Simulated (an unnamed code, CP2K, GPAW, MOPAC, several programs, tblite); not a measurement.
**Many methods on one cell: Sr2SO (ordering on rocksalt)**

Sr2SO as one 4-atom ordering (P4/mmm) on the rocksalt lattice, relaxed with r2SCAN in the unnamed code, was computed with several methods. The symmetry is P4/mmm (No. 123, tetragonal); conventional cell a = 4.021 Å, c = 5.692 Å, 23.01 Å³ an atom. Around O lie 6 Sr at 2.84–2.85 Å; around Sr lie 4 S at 2.84 Å and 2 O at 2.85 Å; around S lie 6 Sr at 2.84–2.85 Å; around Sr lie 4 O at 2.84 Å and 2 S at 2.85 Å. (Calculated; spin-unpolarised; the phase may be known or hypothetical.)

```
CELL_PARAMETERS angstrom
4.02088 0.00000 0.00000
0.00000 4.02088 0.00000
0.00000 0.00000 5.69189
ATOMIC_POSITIONS crystal
O 0.00000 0.00000 0.00000
Sr 0.00000 0.00000 0.50000
S 0.50000 0.50000 0.50000
Sr 0.50000 0.50000 0.00000
```

Gaps and times are for a single point on this cell; volume and bulk modulus come from each method's own relaxation or energy curve at fixed shape, which is too stiff where a cell has free coordinates or axes. Times are rough, from shared hosts (Arm Neoverse V1), and each method has its own mesh and cell size. A dagger marks a closed or tiny gap in a crystal that DFT finds insulating: a failure of the method or a wrong SCF state. A double dagger marks a value from a curve with shape and coordinates held. GFN1-xTB (tblite): levels, charges or heat of formation failed a check of plausibility, so no values are given. PM6 (MOPAC), PM7 (MOPAC), GFN1-xTB (tblite), GFN2-xTB (tblite) treat a cluster of cells at its zone centre, which samples few k points: where these miss a band edge, the gap comes out too large for that reason alone. Gaps from k meshes are read at a limited set of points (mesh, symmetry points, PBE's band edges), so each method's own least gap may be somewhat smaller. xTB and the PM methods were fitted mostly to molecules, and can miss a solid's gap by electronvolts. Minimal bases can be far off for gaps. GLLB-SC's gap includes the derivative discontinuity. d marks a direct gap, i an indirect one (no mark: not told apart), a dash a value that wasn't computed or didn't pass its checks.

```tsv
method	kind	gap (eV)	own volume (Å³/atom)	bulk modulus (GPa)	atoms computed	processor time
light PBE (260 eV and a coarse mesh)	light plane-wave	2.12 d	–	–	4	1.1 s
PBE	semilocal	2.20 d	23.28	58‡	4	5 s
PM7 (MOPAC)	semi-empirical	5.86	–	–	72	–
PM6 (MOPAC)	semi-empirical	4.89	–	–	72	–
GFN2-xTB (tblite)	tight binding	0.00†	21.00‡	30‡	72	–
PBE/SZV (CP2K)	small basis	0.00†	–	–	4	–
GFN1-xTB (tblite)	tight binding	–	–	–	72	–
r2SCAN	semilocal	2.62 d	23.01	63‡	4	14 s
PBE/DZVP (CP2K)	small basis	2.52 d	23.46‡	59‡	4	–
GLLB-SC (GPAW)	model potential	5.08	–	–	4	–
PBE/single zeta (GPAW)	small basis	2.30 d	–	–	4	–
```

Against r2SCAN (2.62 eV) and with closed or daggered gaps left aside, the nearest gap at the points sampled is that of PBE/DZVP (CP2K) (-0.10 eV) and the farthest that of PM7 (MOPAC) (+3.24 eV). r2SCAN is only a yardstick of convenience: semilocal gaps usually lie below measured ones, which GLLB-SC and hybrids aim to mend.

Volumes against r2SCAN's: PBE +1.2 %.
